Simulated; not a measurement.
# As: one candidate of a structure search, part 2 of 2

The task: take a trial cell of As to zero force and stress.

DFT PBE, scalar-relativistic, plane waves, PAW. Earlier steps stand in the parts before.

## 4. Relaxation on the finer mesh

The end of the coarse run is made exact in the group found at a tolerance of 0.06 Å and reduced to its primitive cell.

input.yaml reads:

```yaml
crystal:
  lattice:
    - [-3.5430927259, 3.5430927259, 2.1619878881]
    - [3.5430927259, -3.5430927259, 2.1619878881]
    - [3.5430927259, 3.5430927259, -2.1619878881]
  atoms:
    - { symbol: As, position: [0.6229673733, 0.1229673733, 0.7459347466] }
    - { symbol: As, position: [0.3770326267, 0.8770326267, 0.2540652534] }
    - { symbol: As, position: [0.1229673733, 0.3770326267, 0.5] }
    - { symbol: As, position: [0.8770326267, 0.6229673733, 0.5] }
basis:
  ecutwfc: 420
kpoints:
  mp_grid: { grid: [12, 12, 12] }
hamiltonian:
  xc: pbe
scf:
  occupations: { method: gaussian, width: 0.1 }
output:
  forces: true
  stress: true
  eigenvalues: true
relax:
  adjacent_minimum: "off"
  f_tol: 0.01
  max_steps: 80
  cell: { stress_tol: 0.05 }
```

The run is started by

```sh
> dft run input.yaml --threads 1 --pin off --max-ram 2560MiB --backend cpu --events-out ev --progress --plain --runs-dir out
```

What it wrote:

```text
Warning: RAYON_NUM_THREADS=1 ignored (pool sized by the plan → 1); use --threads N
Engine: dft, x86_64-unknown-linux-gnu
Pseudopotentials: kind: paw
Pseudopotential: As, paw, valence charge 15, recommended cutoff 420 eV (normal), As.paw
Functional definition: PBE
  parameter kappa = 0.804
  parameter beta = 0.06672455060314922
  exchange = pbe_x(kappa = kappa, mu = beta*pi^2/3)
  correlation = pbe_c(beta = beta)
Crystal: 4 atoms, lattice volume = 108.562 Å³
Basis set: ecut = 420 eV, 2099 PW (Γ), exchange–correlation on 80×80×80 points (8 copies of the dense FFT grid, shifted against one another)
Bands: 36, of which v1, the nominal top of the filled ones, is band 30 counted from 1 (29 counted from 0)
Symmetry: 16 space group operations
Space group: I4/mcm (ITA 140), of the structure as read, at distance tolerance 4.8e-5 Å
k-points: 163 of 1728
Non-local potential: As, projectors of the file, l = 0: 2, l = 1: 2, l = 2: 3, l = 3: 1
PAW form: soft (Blöchl's): semilocal exchange-correlation on the pseudo side does not see the compensation charge
PAW one-centre angular grid: As, 590 points (default); XC on 64 Gauss nodes
Initial density: superposition of atomic densities (neutral atoms: chi_scale 0, normalization atom), corrected by the library's trained network
Initial wavefunctions: pseudopotential atomic-orbital guess
Functional: x = pbe(κ = 0.804, μ = 0.2195149727645171), c = pbe(β = 0.06672455060314922)
SCF iter   1: F=—  HF=-19422.774437 eV  |F-HF|=—  |Δ(HF+E_count)|=         —  Δρ=3.89e-3  dr2=1.83e-2  ethr=1.77e-3  ⟨swp⟩=5.8  Hψ=22278  notcnv=0
preconditioner: auto → LDOS  [metal: Δε(μ)=0.010 eV  Ē_g=8.569 eV  σ=0.100 eV  W_gap=0.05  n_scr=32 (ndim 8)  ℏωp=15.9 eV  f_vac=0.152  D(μ)=1.95/eV (n_scr^D=16)  β→1.0]
SCF iter   2: F=—  HF=-19422.769675 eV  |F-HF|=—  |Δ(HF+E_count)|=   4.76e-3  Δρ=7.82e-4  dr2=4.98e-4  ethr=3.05e-5  ⟨swp⟩=2.0  Hψ=9001  notcnv=0  defer=24
SCF iter   3: F=—  HF=-19422.769916 eV  |F-HF|=—  |Δ(HF+E_count)|=   2.41e-4  Δρ=1.61e-4  dr2=2.49e-5  ethr=8.30e-7  ⟨swp⟩=2.0  Hψ=10610  notcnv=0  defer=24
SCF iter   4: F=—  HF=-19422.769898 eV  |F-HF|=—  |Δ(HF+E_count)|=   1.82e-5  Δρ=7.21e-5  dr2=8.55e-6  ethr=4.15e-8  ⟨swp⟩=2.0  Hψ=10613  notcnv=0  defer=24
SCF iter   5: F=—  HF=-19422.769890 eV  |F-HF|=—  |Δ(HF+E_count)|=   7.66e-6  Δρ=3.12e-5  dr2=1.57e-6  ethr=1.43e-8  ⟨swp⟩=2.0  Hψ=10604  notcnv=0  defer=24
SCF iter   6: F=—  HF=-19422.769889 eV  |F-HF|=—  |Δ(HF+E_count)|=   1.44e-6  Δρ=7.29e-6  dr2=1.07e-7  ethr=2.61e-9  ⟨swp⟩=2.0  Hψ=10606  notcnv=0  defer=24
SCF iter   7: F=-19422.769889 eV  HF=-19422.769889 eV  |F-HF|=1.59e-9  |Δ(HF+E_count)|=   7.53e-8  Δρ=9.14e-7  dr2=9.16e-10  ethr=1.67e-10  ⟨swp⟩=7.4  Hψ=23913  notcnv=0
SCF 1 converged in 7 iterations: F = -19422.769889 eV  dr2 = 9.16e-10
relax step   1: F+E_penalty+E_count = -19422.76988853 eV  Δ(F+E_penalty+E_count) = +0.000e0 eV  max|allowed force component| = 2.605e-2 eV/Å  Δτ_max = 0.0000 Å  P = +0.100 GPa  Ω = 108.562 Å³  (7 SCF iters, dr2 threshold 1.00e-7 eV, accepted)
Crystal: 4 atoms, lattice volume = 108.459 Å³
Initial density: handed on by an earlier stage of this run
Initial wavefunctions: those handed on with the density
iter 1 solved again at ethr=3.89e-8 eV; its pass at ethr=3.10e-3 eV (dr2=2.33e-5 eV) is discarded
SCF iter   1: F=—  HF=-19422.770109 eV  |F-HF|=—  |Δ(HF+E_count)|=         —  Δρ=1.60e-4  dr2=2.37e-5  ethr=3.89e-8  ⟨swp⟩=2.7  Hψ=25852  notcnv=0
preconditioner: auto → LDOS  [metal: Δε(μ)=0.011 eV  Ē_g=8.558 eV  σ=0.100 eV  W_gap=0.06  n_scr=32 (ndim 8)  ℏωp=15.9 eV  f_vac=0.147  D(μ)=1.98/eV (n_scr^D=16)  β→1.0]
SCF iter   2: F=—  HF=-19422.770096 eV  |F-HF|=—  |Δ(HF+E_count)|=   1.34e-5  Δρ=4.20e-5  dr2=2.64e-6  ethr=3.89e-8  ⟨swp⟩=3.0  Hψ=11231  notcnv=0
SCF iter   3: F=—  HF=-19422.770096 eV  |F-HF|=—  |Δ(HF+E_count)|=   2.78e-7  Δρ=1.68e-5  dr2=7.25e-7  ethr=4.40e-9  ⟨swp⟩=2.0  Hψ=10802  notcnv=0
SCF iter   4: F=—  HF=-19422.770095 eV  |F-HF|=—  |Δ(HF+E_count)|=   3.09e-7  Δρ=5.77e-6  dr2=9.38e-8  ethr=1.21e-9  ⟨swp⟩=2.9  Hψ=10788  notcnv=0
SCF iter   5: F=-19422.770095 eV  HF=-19422.770095 eV  |F-HF|=3.13e-9  |Δ(HF+E_count)|=   3.62e-8  Δρ=9.99e-7  dr2=2.37e-9  ethr=7.07e-11  ⟨swp⟩=4.8  Hψ=21837  notcnv=0
SCF 2 converged in 5 iterations: F = -19422.770095 eV  dr2 = 2.37e-9
relax step   2: F+E_penalty+E_count = -19422.77009544 eV  Δ(F+E_penalty+E_count) = -2.069e-4 eV  max|allowed force component| = 1.802e-3 eV/Å  Δτ_max = 0.0029 Å  P = -0.038 GPa  Ω = 108.459 Å³  energy of the carried Pulay correction = +1.158e-5 eV  (5 SCF iters, dr2 threshold 4.24e-8 eV, accepted)
Crystal: 4 atoms, lattice volume = 108.149 Å³
Basis set: ecut = 420 eV, 2083 PW (Γ), exchange–correlation on 80×80×80 points (8 copies of the dense FFT grid, shifted against one another)
iter 1 solved again at ethr=1.03e-8 eV; its pass at ethr=3.10e-3 eV (dr2=6.20e-6 eV) is discarded
SCF iter   1: F=—  HF=-19422.770202 eV  |F-HF|=—  |Δ(HF+E_count)|=         —  Δρ=1.08e-4  dr2=5.83e-6  ethr=1.03e-8  ⟨swp⟩=3.0  Hψ=26720  notcnv=0
preconditioner: auto → LDOS  [metal: Δε(μ)=0.009 eV  Ē_g=8.560 eV  σ=0.100 eV  W_gap=0.05  n_scr=32 (ndim 8)  ℏωp=16.0 eV  f_vac=0.146  D(μ)=1.98/eV (n_scr^D=16)  β→1.0]
SCF iter   2: F=—  HF=-19422.770192 eV  |F-HF|=—  |Δ(HF+E_count)|=   9.88e-6  Δρ=1.56e-5  dr2=1.77e-7  ethr=9.72e-9  ⟨swp⟩=2.1  Hψ=8005  notcnv=0
SCF iter   3: F=—  HF=-19422.770192 eV  |F-HF|=—  |Δ(HF+E_count)|=   9.17e-8  Δρ=4.36e-6  dr2=1.92e-8  ethr=1.76e-11  ⟨swp⟩=6.1  Hψ=27408  notcnv=0
SCF iter   4: F=-19422.770192 eV  HF=-19422.770192 eV  |F-HF|=2.56e-9  |Δ(HF+E_count)|=   4.15e-8  Δρ=1.69e-6  dr2=3.06e-9  ethr=1.76e-11  ⟨swp⟩=4.0  Hψ=21289  notcnv=0
SCF 3 converged in 4 iterations: F = -19422.770192 eV  dr2 = 3.06e-9
relax step   3: F+E_penalty+E_count = -19422.77019197 eV  Δ(F+E_penalty+E_count) = -9.654e-5 eV  max|allowed force component| = 6.605e-4 eV/Å  Δτ_max = 0.0022 Å  P = -0.022 GPa  Ω = 108.149 Å³  energy of the carried Pulay correction = +4.649e-5 eV  (4 SCF iters, dr2 threshold 1.06e-8 eV, accepted)
Initial wavefunctions: pseudopotential atomic-orbital guess (no wavefunctions were taken with the density)
iter 1 solved again at ethr=5.09e-8 eV; its pass at ethr=3.10e-3 eV (dr2=3.05e-5 eV) is discarded
SCF iter   1: F=—  HF=-19422.770155 eV  |F-HF|=—  |Δ(HF+E_count)|=         —  Δρ=3.11e-6  dr2=6.50e-9  ethr=5.09e-8  ⟨swp⟩=3.0  Hψ=35567  notcnv=0
SCF iter   2: F=—  HF=-19422.770146 eV  |F-HF|=—  |Δ(HF+E_count)|=   9.81e-6  Δρ=8.14e-7  dr2=1.16e-9  ethr=1.08e-11  ⟨swp⟩=3.0  Hψ=11924  notcnv=0
SCF iter   3: F=—  HF=-19422.770146 eV  |F-HF|=—  |Δ(HF+E_count)|=  8.80e-10  Δρ=2.96e-7  dr2=1.10e-10  ethr=1.93e-12  ⟨swp⟩=2.0  Hψ=10793  notcnv=0
SCF iter   4: F=-19422.770146 eV  HF=-19422.770146 eV  |F-HF|=1.09e-11  |Δ(HF+E_count)|=  8.37e-11  Δρ=7.30e-8  dr2=5.75e-12  ethr=1.00e-12  ⟨swp⟩=4.9  Hψ=22590  notcnv=0
SCF 4 converged in 4 iterations: F = -19422.770146 eV  dr2 = 5.75e-12
relax step   4: F+E_penalty+E_count = -19422.77014554 eV  Δ(F+E_penalty+E_count) = +4.643e-5 eV  max|allowed force component| = 6.688e-4 eV/Å  Δτ_max = 0.0000 Å  P = -0.022 GPa  Ω = 108.149 Å³  stress off target by 2.26e-2 GPa  SCF on the basis re-selected at this cell (its energy is not comparable with the rows above)  (4 SCF iters)
basis re-selected at this cell: Δ(F+E_penalty+E_count) = +4.643e-5 eV, ΔP = -0.000 GPa vs the last step (what re-selecting the basis moved, of the pressure what is left beyond the Pulay correction that the steps carried, after the strain that the cell walked since its last selection, with what the two solves' SCF thresholds leave and, on support functions, any second-order correction that the steps lacked; it is no measure of the basis error at this ecutwfc). This SCF's stress stands 2.26e-2 GPa from its target on what of the cell is left free (relax.cell.stress_tol is 5.00e-2 GPa) and its largest allowed force component is 6.69e-4 eV/Å (relax.f_tol is 1.00e-2 eV/Å): within both
SCF converged after 4 iterations
Free energy (F): -19422.770146 eV
Harris-Foulkes:  -19422.770146 eV  (|F-HF|=1.09e-11)
Internal energy: -19422.760227 eV  (E = F + TS)
E sigma→0 (E₀):  -19422.765186 eV
Entropy (-TS):   -0.009919 eV (-2.480 meV/atom)
Fermi energy:    7.308583 eV
--- Per-component energies (eV) ---
  E_band       = -1119.207940
  E_kinetic    = 406.799368
  E_local      = -8602.921748  (includes V_loc(G=0)·N_el)
  E_nonlocal   = -2683.670309
  E_hartree    = 4570.449765
  E_xc         = -315.084742
  E_vxc        = -314.199285  (∫ρ·V_xc dr)
  E_paw        = -7337.119262  (= ΣΔE_a)
  E_vpaw       = 933.884502  (= ΣTr[D̂ρ^β])
  E_aug_tail   = 0.000028  (compensation charges beyond the density's cutoff)
  E_ewald      = -5461.213325
  E_smearing   = -0.009919  (= −TS)
  E_closure    = -0.000000  (closes the sum)
  Σ components = -19422.770146   (vs F -19422.770146, Δ=0.00e0)
--- Forces (eV/Å), atoms counted from 1 ---
  atom   1  As    -0.00066883    -0.00066883     0.00000000
  atom   2  As     0.00066883     0.00066883     0.00000000
  atom   3  As     0.00066883    -0.00066883     0.00000000
  atom   4  As    -0.00066883     0.00066883     0.00000000
  max |Σ_I F_I| component: 2.60e-18 eV/Å
--- Stress (GPa, compression-positive) ---
       -0.022588       0.000000       0.000000
        0.000000      -0.022588       0.000000
       -0.000000       0.000000      -0.020228
  P = ⅓ Tr σ = -0.0218 GPa (-0.218 kbar)
--- Band table (eV; the first three rows and the last of 163) ---
  k-point 0: bands = ["-28.7507", "-28.7436", "-28.7399", "-28.6960", "-28.6960", "-28.6940", "-28.6940", "-28.6936", "-28.6804", "-28.6526", "-28.6526", "-28.6526", "-28.6417", "-28.6368", "-28.6368", "-28.6298", "-28.6115", "-28.6020", "-28.5877", "-28.5877", "-7.3987", "-1.7376", "-1.6840", "-1.6840", "2.5271", "2.6403", "3.6048", "5.7718", "5.7718", "6.2455", "6.2455", "6.3856", "10.0289", "12.0704", "12.0704", "12.9638"]
  k-point 1: bands = ["-28.7510", "-28.7437", "-28.7400", "-28.6960", "-28.6957", "-28.6939", "-28.6938", "-28.6936", "-28.6806", "-28.6527", "-28.6525", "-28.6525", "-28.6416", "-28.6368", "-28.6367", "-28.6298", "-28.6115", "-28.6020", "-28.5878", "-28.5877", "-7.3840", "-1.9442", "-1.6792", "-1.5735", "2.5009", "2.7277", "3.6897", "5.7368", "5.8113", "6.2399", "6.3305", "6.3615", "10.0541", "11.6959", "12.1732", "12.9589"]
  k-point 2: bands = ["-28.7517", "-28.7440", "-28.7401", "-28.6961", "-28.6950", "-28.6939", "-28.6935", "-28.6935", "-28.6812", "-28.6528", "-28.6523", "-28.6519", "-28.6413", "-28.6368", "-28.6366", "-28.6297", "-28.6116", "-28.6022", "-28.5882", "-28.5877", "-7.3427", "-2.2516", "-1.6662", "-1.5114", "2.4330", "2.8935", "3.9972", "5.6437", "5.9195", "6.2248", "6.2968", "6.5704", "10.1367", "11.1303", "12.4217", "12.6126"]
  k-point 162: bands = ["-28.7578", "-28.7463", "-28.7420", "-28.6925", "-28.6919", "-28.6919", "-28.6917", "-28.6917", "-28.6881", "-28.6505", "-28.6505", "-28.6504", "-28.6383", "-28.6358", "-28.6358", "-28.6290", "-28.6126", "-28.6037", "-28.5896", "-28.5896", "-6.8899", "-3.0402", "-3.0402", "-1.2799", "1.8949", "4.0760", "5.7096", "6.7765", "7.0194", "7.0194", "7.7757", "7.7757", "9.1392", "9.1392", "9.7558", "10.8431"]
--- Relaxed structure (3 steps of the walk, 3 accepted, 1 SCFs on fresh bases) ---
  F+E_penalty+E_count = -19422.77014554 eV   max|allowed force component| = 6.688e-4 eV/Å   (the final SCF, on the basis selected at the relaxed cell)
  cell:  # Å, volume = 108.1492 Å³
    - [-3.536877140808728, 3.536877140808728, 2.161340732335098]
    - [3.536877140808728, -3.536877140808728, 2.161340732335098]
    - [3.536877140808728, 3.536877140808728, -2.161340732335098]
  atoms:
    - { symbol: As, position: [0.623480301248492, 0.12348030124849214, 0.7469606024969841] }
    - { symbol: As, position: [0.3765196987515078, 0.8765196987515078, 0.25303939750301563] }
    - { symbol: As, position: [0.12348030124849219, 0.3765196987515078, 0.5] }
    - { symbol: As, position: [0.8765196987515078, 0.623480301248492, 0.5] }
```

It took 4.5 min on 1 thread of Intel Xeon at 2.50GHz (Skylake/Cascade Lake), shared host; peak memory 0.73 GiB.

Relaxation path:

| step | E - E(step 1) (eV/cell) | largest force component (eV/Å) | pressure (GPa) | volume (Å³) |
| --- | --- | --- | --- | --- |
| 1 | 0.0000 | 0.0260 | 0.10 | 108.56 |
| 2 | -0.0002 | 0.0018 | -0.04 | 108.46 |
| 3 | -0.0003 | 0.0007 | -0.02 | 108.15 |
| 4 | -0.0003 | 0.0007 | -0.02 | 108.15 |

Step 1 is the start. Step 4 repeats the geometry before it on a plane-wave basis chosen anew for that cell, so its energy need not be comparable with the rows above.

Lengths and angles in the start's conventional setting:

|  | before | after | change |
| --- | --- | --- | --- |
| a (Å) | 7.086 | 7.074 | -0.2 % |
| b (Å) | 7.086 | 7.074 | -0.2 % |
| c (Å) | 4.324 | 4.323 | 0.0 % |
| volume (Å³/atom) | 27.14 | 27.04 | -0.4 % |
| shortest distance (Å) | 2.465 | 2.471 | +0.2 % |
| space group (0.01 Å) | I4/mcm | I4/mcm | same |

Forces and stress were held to the start's 16 operations: a distortion of lower symmetry was not tested.

## 5. Summary of results

This closing draws on all 2 parts. Changes of volume or cell count from the first structure of part 1.

| quantity | value |
| --- | --- |
| symmetry at the end (tolerance 0.05 Å) | space group I4/mcm (No. 140) |
| conventional cell | a = 7.074 Å, b = 7.074 Å, c = 4.323 Å, α = 90.00°, β = 90.00°, γ = 90.00° |
| volume | 27.04 Å³/atom |
| energy over the standard state | +0.44 eV/atom |
| gap on the mesh | none (metal) |

The space group I4/mcm (No. 140) is kept, and the volume per atom grows by 16.7 % from the first guess. It lies above the element's standard state, so it is metastable at best. No finished test with a distortion of lower symmetry is shown, so the end may be a saddle point.
